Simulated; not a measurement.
# K2GeSe3: a trial structure relaxed, part 2 of 3

Aim: relax K2GeSe3 from this start, ScCo3B2 type (P6/mmm, No. 191), and see where it ends.

DFT PBE, scalar-relativistic, plane waves, PAW. Earlier steps stand in the parts before.

## 3. Full relaxation

input.yaml

```yaml
crystal:
  lattice:
    - [7.1225704712, 0.0, 0.0]
    - [-3.5612852356, 6.1683269682, 0.0]
    - [0.0, 0.0, 4.3370605258]
  atoms:
    - { symbol: K, position: [0.3333333333, 0.6666666667, 0.0] }
    - { symbol: K, position: [0.6666666667, 0.3333333333, 0.0] }
    - { symbol: Ge, position: [0.0, 0.0, 0.0] }
    - { symbol: Se, position: [0.5, 0.0, 0.5] }
    - { symbol: Se, position: [0.5, 0.5, 0.5] }
    - { symbol: Se, position: [0.0, 0.5, 0.5] }
basis:
  ecutwfc: 420
kpoints:
  mp_grid: { grid: [6, 6, 10] }
hamiltonian:
  xc: pbe
scf:
  occupations: { method: gaussian, width: 0.1 }
output:
  forces: true
  stress: true
  eigenvalues: true
relax:
  adjacent_minimum: "off"
  f_tol: 0.01
  max_steps: 80
  cell: { stress_tol: 0.05 }
```

Started as:

```sh
$ dft run input.yaml --threads 1 --pin off --max-ram 2560MiB --backend cpu --events-out ev --progress --plain --runs-dir out
```

Output:

```text
Warning: RAYON_NUM_THREADS=1 ignored (pool sized by the plan → 1); use --threads N
Engine: dft, aarch64-unknown-linux-gnu
Pseudopotentials: kind: paw
Pseudopotential: K, paw, valence charge 9, recommended cutoff 420 eV (normal), K.paw
Pseudopotential: Ge, paw, valence charge 14, recommended cutoff 420 eV (normal), Ge.paw
Pseudopotential: Se, paw, valence charge 16, recommended cutoff 420 eV (normal), Se.paw
Functional definition: PBE
  parameter kappa = 0.804
  parameter beta = 0.06672455060314922
  exchange = pbe_x(kappa = kappa, mu = beta*pi^2/3)
  correlation = pbe_c(beta = beta)
Crystal: 6 atoms, lattice volume = 190.546 Å³
Basis set: ecut = 420 eV, 3717 PW (Γ), exchange–correlation on 96×96×60 points (8 copies of the dense FFT grid, shifted against one another)
Bands: 48, of which v1, the nominal top of the filled ones, is band 40 counted from 1 (39 counted from 0)
Symmetry: 24 space group operations
Space group: P6/mmm (ITA 191), of the structure as read, at distance tolerance 5.8e-5 Å
k-points: 42 of 360
Non-local potential: K, projectors of the file, l = 0: 3, l = 1: 2, l = 2: 2
Non-local potential: Ge, projectors of the file, l = 0: 2, l = 1: 2, l = 2: 3, l = 3: 1
Non-local potential: Se, projectors of the file, l = 0: 2, l = 1: 2, l = 2: 3, l = 3: 1
PAW form: soft (Blöchl's): semilocal exchange-correlation on the pseudo side does not see the compensation charge
PAW one-centre angular grid: K, 110 points (default); XC on 64 Gauss nodes
PAW one-centre angular grid: Ge, 590 points (default); XC on 64 Gauss nodes
PAW one-centre angular grid: Se, 590 points (default); XC on 64 Gauss nodes
Initial density: superposition of atomic densities (neutral atoms: chi_scale 0, normalization atom), corrected by the library's trained network
Initial wavefunctions: pseudopotential atomic-orbital guess
Functional: x = pbe(κ = 0.804, μ = 0.2195149727645171), c = pbe(β = 0.06672455060314922)
SCF iter   1: F=—  HF=-23775.778463 eV  |F-HF|=—  |Δ(HF+E_count)|=         —  Δρ=1.60e-3  dr2=4.55e-3  ethr=1.77e-3  ⟨swp⟩=7.9  Hψ=7702  notcnv=0
preconditioner: auto → LDOS  [metal: Δε(μ)=0.006 eV  Ē_g=10.360 eV  σ=0.100 eV  W_gap=0.04  n_scr=44 (ndim 8)  ℏωp=16.1 eV  f_vac=0.023  D(μ)=8.04/eV (n_scr^D=68)  β→1.0]
SCF iter   2: F=—  HF=-23775.775355 eV  |F-HF|=—  |Δ(HF+E_count)|=   3.11e-3  Δρ=5.51e-4  dr2=6.32e-4  ethr=5.68e-6  ⟨swp⟩=2.0  Hψ=3193  notcnv=0  defer=1
SCF iter   3: F=—  HF=-23775.775359 eV  |F-HF|=—  |Δ(HF+E_count)|=   3.79e-6  Δρ=1.78e-4  dr2=1.49e-4  ethr=7.90e-7  ⟨swp⟩=2.0  Hψ=2620  notcnv=0  defer=1
SCF iter   4: F=—  HF=-23775.775393 eV  |F-HF|=—  |Δ(HF+E_count)|=   3.45e-5  Δρ=8.37e-5  dr2=4.40e-5  ethr=1.86e-7  ⟨swp⟩=2.0  Hψ=2228  notcnv=0  defer=1
SCF iter   5: F=—  HF=-23775.775433 eV  |F-HF|=—  |Δ(HF+E_count)|=   4.00e-5  Δρ=6.36e-5  dr2=1.41e-5  ethr=5.51e-8  ⟨swp⟩=2.0  Hψ=2769  notcnv=0  defer=1
SCF iter   6: F=—  HF=-23775.775428 eV  |F-HF|=—  |Δ(HF+E_count)|=   5.67e-6  Δρ=1.17e-5  dr2=2.31e-7  ethr=1.76e-8  ⟨swp⟩=2.0  Hψ=2770  notcnv=0  defer=1
SCF iter   7: F=-23775.775428 eV  HF=-23775.775428 eV  |F-HF|=5.32e-9  |Δ(HF+E_count)|=   6.61e-8  Δρ=4.69e-6  dr2=7.62e-8  ethr=1.25e-10  ⟨swp⟩=9.1  Hψ=8017  notcnv=0
SCF 1 converged in 7 iterations: F = -23775.775428 eV  dr2 = 7.62e-8
relax step   1: F+E_penalty+E_count = -23775.77542782 eV  Δ(F+E_penalty+E_count) = +0.000e0 eV  max|allowed force component| = 3.277e-18 eV/Å  Δτ_max = 0.0000 Å  P = +1.685 GPa  Ω = 190.546 Å³  (7 SCF iters, dr2 threshold 1.00e-7 eV, accepted)
Crystal: 6 atoms, lattice volume = 194.817 Å³
Basis set: ecut = 420 eV, 3801 PW (Γ), exchange–correlation on 96×96×60 points (8 copies of the dense FFT grid, shifted against one another)
Initial density: handed on by an earlier stage of this run
Initial wavefunctions: those handed on with the density
iter 1 solved again at ethr=4.12e-4 eV; its pass at ethr=3.10e-3 eV (dr2=3.30e-1 eV) is discarded
SCF iter   1: F=—  HF=-23776.231336 eV  |F-HF|=—  |Δ(HF+E_count)|=         —  Δρ=5.96e-3  dr2=3.30e-1  ethr=4.12e-4  ⟨swp⟩=1.0  Hψ=10760  notcnv=0
preconditioner: auto → LDOS  [metal: Δε(μ)=0.015 eV  Ē_g=10.302 eV  σ=0.100 eV  W_gap=0.08  n_scr=44 (ndim 8)  ℏωp=16.0 eV  f_vac=0.028  D(μ)=7.52/eV (n_scr^D=56)  β→1.0]
SCF iter   2: F=—  HF=-23776.202459 eV  |F-HF|=—  |Δ(HF+E_count)|=   2.89e-2  Δρ=2.15e-3  dr2=3.85e-2  ethr=4.12e-4  ⟨swp⟩=1.4  Hψ=2042  notcnv=0
SCF iter   3: F=—  HF=-23776.199890 eV  |F-HF|=—  |Δ(HF+E_count)|=   2.57e-3  Δρ=9.99e-4  dr2=2.03e-3  ethr=4.82e-5  ⟨swp⟩=1.1  Hψ=2021  notcnv=0
SCF iter   4: F=—  HF=-23776.199630 eV  |F-HF|=—  |Δ(HF+E_count)|=   2.60e-4  Δρ=3.08e-4  dr2=3.87e-4  ethr=2.53e-6  ⟨swp⟩=2.0  Hψ=3270  notcnv=0
SCF iter   5: F=—  HF=-23776.199743 eV  |F-HF|=—  |Δ(HF+E_count)|=   1.13e-4  Δρ=1.24e-4  dr2=2.61e-5  ethr=4.84e-7  ⟨swp⟩=2.0  Hψ=3421  notcnv=0
SCF iter   6: F=—  HF=-23776.199745 eV  |F-HF|=—  |Δ(HF+E_count)|=   2.34e-6  Δρ=4.14e-5  dr2=4.03e-6  ethr=3.27e-8  ⟨swp⟩=2.0  Hψ=3681  notcnv=0
SCF iter   7: F=-23776.199747 eV  HF=-23776.199746 eV  |F-HF|=8.58e-8  |Δ(HF+E_count)|=   1.21e-6  Δρ=1.10e-5  dr2=4.39e-7  ethr=7.50e-10  ⟨swp⟩=7.4  Hψ=10008  notcnv=0
SCF 2 converged in 7 iterations: F = -23776.199747 eV  dr2 = 4.39e-7
relax step   2: F+E_penalty+E_count = -23776.19974650 eV  Δ(F+E_penalty+E_count) = -4.243e-1 eV  max|allowed force component| = 1.156e-17 eV/Å  Δτ_max = 0.0000 Å  P = +0.323 GPa  Ω = 194.817 Å³  energy of the carried Pulay correction = -1.547e-4 eV  (7 SCF iters, dr2 threshold 6.00e-7 eV, accepted)
Crystal: 6 atoms, lattice volume = 192.594 Å³
Basis set: ecut = 420 eV, 3759 PW (Γ), exchange–correlation on 96×96×60 points (8 copies of the dense FFT grid, shifted against one another)
iter 1 solved again at ethr=5.12e-4 eV; its pass at ethr=3.10e-3 eV (dr2=4.10e-1 eV) is discarded
SCF iter   1: F=—  HF=-23776.644397 eV  |F-HF|=—  |Δ(HF+E_count)|=         —  Δρ=6.97e-3  dr2=4.08e-1  ethr=5.12e-4  ⟨swp⟩=2.0  Hψ=10890  notcnv=0
preconditioner: auto → LDOS  [metal: Δε(μ)=0.021 eV  Ē_g=10.412 eV  σ=0.100 eV  W_gap=0.12  n_scr=44 (ndim 8)  ℏωp=16.1 eV  f_vac=0.028  D(μ)=6.61/eV (n_scr^D=44)  β→1.0]
SCF iter   2: F=—  HF=-23776.600744 eV  |F-HF|=—  |Δ(HF+E_count)|=   4.37e-2  Δρ=2.07e-3  dr2=3.44e-2  ethr=5.10e-4  ⟨swp⟩=1.8  Hψ=2083  notcnv=0
SCF iter   3: F=—  HF=-23776.597078 eV  |F-HF|=—  |Δ(HF+E_count)|=   3.67e-3  Δρ=7.64e-4  dr2=1.99e-3  ethr=4.30e-5  ⟨swp⟩=1.7  Hψ=2484  notcnv=0
SCF iter   4: F=—  HF=-23776.597211 eV  |F-HF|=—  |Δ(HF+E_count)|=   1.33e-4  Δρ=4.68e-4  dr2=1.34e-3  ethr=2.49e-6  ⟨swp⟩=2.0  Hψ=3688  notcnv=0
SCF iter   5: F=—  HF=-23776.597042 eV  |F-HF|=—  |Δ(HF+E_count)|=   1.69e-4  Δρ=1.76e-4  dr2=1.17e-4  ethr=1.68e-6  ⟨swp⟩=2.0  Hψ=3615  notcnv=0
SCF iter   6: F=—  HF=-23776.597300 eV  |F-HF|=—  |Δ(HF+E_count)|=   2.58e-4  Δρ=5.16e-5  dr2=8.36e-6  ethr=1.46e-7  ⟨swp⟩=3.0  Hψ=3848  notcnv=0  defer=1
SCF iter   7: F=—  HF=-23776.597312 eV  |F-HF|=—  |Δ(HF+E_count)|=   1.15e-5  Δρ=2.15e-5  dr2=1.04e-6  ethr=1.04e-8  ⟨swp⟩=2.0  Hψ=2944  notcnv=0  defer=1
SCF iter   8: F=-23776.597314 eV  HF=-23776.597313 eV  |F-HF|=2.41e-7  |Δ(HF+E_count)|=   1.52e-6  Δρ=7.45e-6  dr2=1.72e-7  ethr=7.50e-10  ⟨swp⟩=10.7  Hψ=10158  notcnv=0
SCF 3 converged in 8 iterations: F = -23776.597314 eV  dr2 = 1.72e-7
relax step   3: F+E_penalty+E_count = -23776.59731354 eV  Δ(F+E_penalty+E_count) = -3.976e-1 eV  max|allowed force component| = 5.782e-18 eV/Å  Δτ_max = 0.0000 Å  P = -0.384 GPa  Ω = 192.594 Å³  energy of the carried Pulay correction = -5.835e-5 eV  (8 SCF iters, dr2 threshold 6.00e-7 eV, accepted)
[... from here on, the SCF cycles and remarks between the steps are left out ...]
relax step   4: F+E_penalty+E_count = -23776.99461719 eV  Δ(F+E_penalty+E_count) = -3.973e-1 eV  max|allowed force component| = 4.337e-19 eV/Å  Δτ_max = 0.0000 Å  P = -0.521 GPa  Ω = 184.596 Å³  energy of the carried Pulay correction = +2.686e-4 eV  (8 SCF iters, dr2 threshold 6.00e-7 eV, accepted)
relax step   5: F+E_penalty+E_count = -23777.26536454 eV  Δ(F+E_penalty+E_count) = -2.707e-1 eV  max|allowed force component| = 8.095e-18 eV/Å  Δτ_max = 0.0000 Å  P = +0.089 GPa  Ω = 173.090 Å³  energy of the carried Pulay correction = +7.586e-4 eV  (9 SCF iters, dr2 threshold 6.00e-7 eV, accepted)
relax step   6: F+E_penalty+E_count = -23777.28575844 eV  Δ(F+E_penalty+E_count) = -2.039e-2 eV  max|allowed force component| = 2.776e-17 eV/Å  Δτ_max = 0.0000 Å  P = -0.860 GPa  Ω = 175.705 Å³  energy of the carried Pulay correction = +6.582e-4 eV  (8 SCF iters, dr2 threshold 6.00e-7 eV, accepted)
relax step   7: F+E_penalty+E_count = -23777.30041907 eV  Δ(F+E_penalty+E_count) = -1.466e-2 eV  max|allowed force component| = 1.118e-17 eV/Å  Δτ_max = 0.0000 Å  P = +0.034 GPa  Ω = 170.608 Å³  energy of the carried Pulay correction = +8.737e-4 eV  (7 SCF iters, dr2 threshold 6.00e-7 eV, accepted)
relax step   8: F+E_penalty+E_count = -23777.30048705 eV  Δ(F+E_penalty+E_count) = -6.798e-5 eV  max|allowed force component| = 4.163e-17 eV/Å  Δτ_max = 0.0000 Å  P = -0.003 GPa  Ω = 170.930 Å³  energy of the carried Pulay correction = +8.594e-4 eV  (7 SCF iters, dr2 threshold 8.56e-9 eV, accepted)
relax step   9: F+E_penalty+E_count = -23777.33220649 eV  Δ(F+E_penalty+E_count) = -3.172e-2 eV  max|allowed force component| = 3.238e-17 eV/Å  Δτ_max = 0.0000 Å  P = +0.294 GPa  Ω = 170.930 Å³  stress off target by 8.39e-1 GPa  SCF on the basis re-selected at this cell (its energy is not comparable with the rows above)  (10 SCF iters)
relax step  10: F+E_penalty+E_count = -23777.33880046 eV  Δ(F+E_penalty+E_count) = -6.594e-3 eV  max|allowed force component| = 5.089e-17 eV/Å  Δτ_max = 0.0000 Å  P = +0.099 GPa  Ω = 171.739 Å³  energy of the carried Pulay correction = -3.465e-5 eV  (7 SCF iters, dr2 threshold 6.00e-7 eV, accepted)
relax step  11: F+E_penalty+E_count = -23777.33977674 eV  Δ(F+E_penalty+E_count) = -9.763e-4 eV  max|allowed force component| = 2.043e-17 eV/Å  Δτ_max = 0.0000 Å  P = +0.009 GPa  Ω = 172.123 Å³  energy of the carried Pulay correction = -5.089e-5 eV  (6 SCF iters, dr2 threshold 2.14e-7 eV, accepted)
Basis set: ecut = 420 eV, 3373 PW (Γ), exchange–correlation on 90×90×80 points (8 copies of the dense FFT grid, shifted against one another)
iter 1 solved again at ethr=2.25e-8 eV; its pass at ethr=3.10e-3 eV (dr2=1.80e-5 eV) is discarded
SCF iter   1: F=—  HF=-23777.333825 eV  |F-HF|=—  |Δ(HF+E_count)|=         —  Δρ=3.94e-4  dr2=9.44e-6  ethr=2.25e-8  ⟨swp⟩=3.0  Hψ=13322  notcnv=0
preconditioner: auto → LDOS  [metal: Δε(μ)=0.020 eV  Ē_g=10.947 eV  σ=0.100 eV  W_gap=0.11  n_scr=46 (ndim 8)  ℏωp=17.0 eV  f_vac=0.032  D(μ)=6.88/eV (n_scr^D=70)  β→1.0]
SCF iter   2: F=—  HF=-23777.339801 eV  |F-HF|=—  |Δ(HF+E_count)|=   5.98e-3  Δρ=2.46e-5  dr2=3.03e-6  ethr=1.18e-8  ⟨swp⟩=2.4  Hψ=2816  notcnv=0
SCF iter   3: F=—  HF=-23777.339822 eV  |F-HF|=—  |Δ(HF+E_count)|=   2.02e-5  Δρ=9.46e-6  dr2=3.43e-7  ethr=3.79e-9  ⟨swp⟩=2.0  Hψ=2749  notcnv=0
SCF iter   4: F=—  HF=-23777.339823 eV  |F-HF|=—  |Δ(HF+E_count)|=   1.41e-6  Δρ=4.52e-6  dr2=3.65e-8  ethr=4.29e-10  ⟨swp⟩=2.0  Hψ=2963  notcnv=0
SCF iter   5: F=—  HF=-23777.339823 eV  |F-HF|=—  |Δ(HF+E_count)|=   2.52e-8  Δρ=1.65e-6  dr2=9.32e-9  ethr=4.57e-11  ⟨swp⟩=2.0  Hψ=2961  notcnv=0
SCF iter   6: F=—  HF=-23777.339823 eV  |F-HF|=—  |Δ(HF+E_count)|=   1.29e-8  Δρ=3.20e-7  dr2=5.10e-10  ethr=1.16e-11  ⟨swp⟩=2.0  Hψ=2985  notcnv=0
SCF iter   7: F=-23777.339823 eV  HF=-23777.339823 eV  |F-HF|=7.28e-12  |Δ(HF+E_count)|=  2.47e-10  Δρ=1.36e-7  dr2=5.75e-11  ethr=1.00e-12  ⟨swp⟩=2.8  Hψ=7853  notcnv=0
SCF 12 converged in 7 iterations: F = -23777.339823 eV  dr2 = 5.75e-11
relax step  12: F+E_penalty+E_count = -23777.33982303 eV  Δ(F+E_penalty+E_count) = -4.630e-5 eV  max|allowed force component| = 2.005e-17 eV/Å  Δτ_max = 0.0000 Å  P = +0.009 GPa  Ω = 172.123 Å³  stress off target by 2.25e-2 GPa  SCF on the basis re-selected at this cell (its energy is not comparable with the rows above)  (7 SCF iters)
basis re-selected at this cell: Δ(F+E_penalty+E_count) = -4.630e-5 eV, ΔP = +0.000 GPa vs the last step (what re-selecting the basis moved, of the pressure what is left beyond the Pulay correction that the steps carried, after the strain that the cell walked since its last selection, with what the two solves' SCF thresholds leave and, on support functions, any second-order correction that the steps lacked; it is no measure of the basis error at this ecutwfc). The dense FFT grid was sized anew with the basis: this SCF ran on 45×45×40 points, the steps before it on 45×45×36, so part of this shift can come from that change (see relax.cell in the input reference). This SCF's stress stands 2.25e-2 GPa from its target on what of the cell is left free (relax.cell.stress_tol is 5.00e-2 GPa) and its largest allowed force component is 2.00e-17 eV/Å (relax.f_tol is 1.00e-2 eV/Å): within both
SCF converged after 7 iterations
Free energy (F): -23777.339823 eV
Harris-Foulkes:  -23777.339823 eV  (|F-HF|=7.28e-12)
Internal energy: -23777.305403 eV  (E = F + TS)
E sigma→0 (E₀):  -23777.322613 eV
Entropy (-TS):   -0.034420 eV (-5.737 meV/atom)
Fermi energy:    6.025639 eV
--- Per-component energies (eV) ---
  E_band       = -1595.052599
  E_kinetic    = 968.555221
  E_local      = -11577.110948  (includes V_loc(G=0)·N_el)
  E_nonlocal   = -1345.719041
  E_hartree    = 5375.336257
  E_xc         = -654.763317
  E_vxc        = -683.597539  (∫ρ·V_xc dr)
  E_paw        = -9313.886523  (= ΣΔE_a)
  E_vpaw       = 292.148412  (= ΣTr[D̂ρ^β])
  E_aug_tail   = -0.001481  (compensation charges beyond the density's cutoff)
  E_ewald      = -7229.715572
  E_smearing   = -0.034420  (= −TS)
  E_closure    = 0.000000  (closes the sum)
  Σ components = -23777.339823   (vs F -23777.339823, Δ=0.00e0)
--- Forces (eV/Å), atoms counted from 1 ---
  atom   1  K      0.00000000     0.00000000     0.00000000
  atom   2  K      0.00000000    -0.00000000     0.00000000
  atom   3  Ge     0.00000000     0.00000000     0.00000000
  atom   4  Se    -0.00000000    -0.00000000     0.00000000
  atom   5  Se     0.00000000     0.00000000     0.00000000
  atom   6  Se     0.00000000     0.00000000     0.00000000
  max |Σ_I F_I| component: 6.94e-18 eV/Å
--- Stress (GPa, compression-positive) ---
        0.002841      -0.000000       0.000000
        0.000000       0.002841       0.000000
        0.000000       0.000000       0.022538
  P = ⅓ Tr σ = 0.0094 GPa (0.094 kbar)
--- Band table (eV; the first three rows and the last of 42) ---
  k-point 0: bands = ["-41.5520", "-41.5480", "-41.5480", "-41.5429", "-41.5429", "-41.5357", "-41.4256", "-41.4224", "-41.4224", "-41.3806", "-41.3806", "-41.3794", "-41.3532", "-41.3495", "-41.3495", "-23.8312", "-23.7502", "-19.3266", "-19.2828", "-19.2828", "-19.1637", "-19.1637", "-7.6439", "-7.6439", "-7.4499", "-7.4018", "-7.2359", "-7.2336", "-7.2336", "-5.2444", "-5.2444", "-1.7813", "0.8538", "2.7279", "2.7279", "3.3198", "4.7530", "4.7530", "6.2094", "6.2094", "7.0967", "7.5417", "8.4618", "8.4618", "9.4281", "10.5181", "11.1300", "11.1300"]
  k-point 1: bands = ["-41.5520", "-41.5480", "-41.5480", "-41.5429", "-41.5429", "-41.5357", "-41.4256", "-41.4224", "-41.4224", "-41.3806", "-41.3806", "-41.3794", "-41.3532", "-41.3495", "-41.3495", "-23.8311", "-23.7501", "-19.3266", "-19.2828", "-19.2828", "-19.1637", "-19.1637", "-7.6848", "-7.6385", "-7.6385", "-7.2403", "-7.2333", "-7.2333", "-7.1483", "-5.2557", "-5.2557", "-1.7884", "0.8813", "2.7377", "2.7377", "3.2832", "4.7763", "4.7763", "6.1509", "6.1509", "6.9425", "7.5436", "8.4457", "8.4457", "9.5693", "10.7125", "11.2935", "11.2935"]
  k-point 2: bands = ["-41.5520", "-41.5480", "-41.5480", "-41.5429", "-41.5429", "-41.5357", "-41.4256", "-41.4224", "-41.4224", "-41.3806", "-41.3806", "-41.3794", "-41.3532", "-41.3495", "-41.3495", "-23.8309", "-23.7500", "-19.3265", "-19.2828", "-19.2828", "-19.1637", "-19.1637", "-7.9035", "-7.6239", "-7.6239", "-7.2516", "-7.2324", "-7.2324", "-6.8799", "-5.2854", "-5.2854", "-1.8082", "0.9545", "2.7642", "2.7642", "3.1926", "4.8377", "4.8377", "6.0054", "6.0054", "6.6015", "7.5484", "8.4060", "8.4060", "9.9179", "11.2083", "11.7487", "11.7487"]
  k-point 41: bands = ["-41.5486", "-41.5486", "-41.5461", "-41.5448", "-41.5407", "-41.5407", "-41.4240", "-41.4240", "-41.4224", "-41.3806", "-41.3800", "-41.3800", "-41.3514", "-41.3514", "-41.3496", "-23.7901", "-23.7901", "-19.3266", "-19.2828", "-19.2828", "-19.1636", "-19.1636", "-7.6960", "-7.6960", "-7.6650", "-7.4132", "-7.4132", "-7.1659", "-6.1098", "-6.1098", "-5.4408", "-1.6983", "3.1656", "3.2295", "3.2295", "3.3528", "3.3528", "5.0225", "5.8010", "5.8010", "6.4244", "6.4244", "6.6450", "7.0801", "11.1173", "11.1173", "11.2876", "12.1831"]
--- Relaxed structure (10 steps of the walk, 10 accepted, 2 SCFs on fresh bases) ---
  F+E_penalty+E_count = -23777.33982303 eV   max|allowed force component| = 2.005e-17 eV/Å   (the final SCF, on the basis selected at the relaxed cell)
  cell:  # Å, volume = 172.1229 Å³
    - [6.057919229416012, 0.0, 0.0]
    - [-3.028959614708006, 5.246311946748516, 0.0]
    - [0.0, 0.0, 5.415779892124401]
  atoms:
    - { symbol: K, position: [0.33333333333333337, 0.6666666666666669, 0.0] }
    - { symbol: K, position: [0.6666666666666667, 0.33333333333333337, 0.0] }
    - { symbol: Ge, position: [-1.250226674339217e-35, 2.254986500292203e-35, 0.0] }
    - { symbol: Se, position: [0.5, -2.428447000314681e-35, 0.5] }
    - { symbol: Se, position: [0.5, 0.5, 0.5] }
    - { symbol: Se, position: [0.0, 0.5, 0.5] }
```

Wall time 3.8 min (1 thread of Arm Neoverse V2, shared host); peak memory 0.61 GiB.

Relaxation path:

| step | energy from step 1 (eV/cell) | largest force component (eV/Å) | pressure (GPa) | volume (Å³) |
| --- | --- | --- | --- | --- |
| 1 | 0.0000 | 0.0000 | 1.68 | 190.55 |
| 2 | -0.4243 | 0.0000 | 0.32 | 194.82 |
| 3 | -0.8219 | 0.0000 | -0.38 | 192.59 |
| 4 | -1.2192 | 0.0000 | -0.52 | 184.60 |
| 5 | -1.4899 | 0.0000 | 0.09 | 173.09 |
| 6 | -1.5103 | 0.0000 | -0.86 | 175.71 |
| 7 | -1.5250 | 0.0000 | 0.03 | 170.61 |
| 8 | -1.5251 | 0.0000 | 0.00 | 170.93 |
| 9 | -1.5568 | 0.0000 | 0.29 | 170.93 |
| 10 | -1.5634 | 0.0000 | 0.10 | 171.74 |
| 11 | -1.5643 | 0.0000 | 0.01 | 172.12 |
| 12 | -1.5644 | 0.0000 | 0.01 | 172.12 |

Step 1 is the start. Steps 9, 12 each repeat the geometry before them on a plane-wave basis chosen anew, so the energy can jump there without any move.

|  | before | after | change |
| --- | --- | --- | --- |
| a (Å) | 7.123 | 6.058 | -14.9 % |
| b (Å) | 7.123 | 6.058 | -14.9 % |
| c (Å) | 4.337 | 5.416 | +24.9 % |
| volume (Å³/atom) | 31.76 | 28.69 | -9.7 % |
| shortest distance (Å) | 2.988 | 3.029 | +1.4 % |
| space group (0.01 Å) | P6/mmm | P6/mmm | same |

Forces and stress were held to the start's 24 operations: a distortion of lower symmetry was not tested.

(Continued in part 3 of 3.)
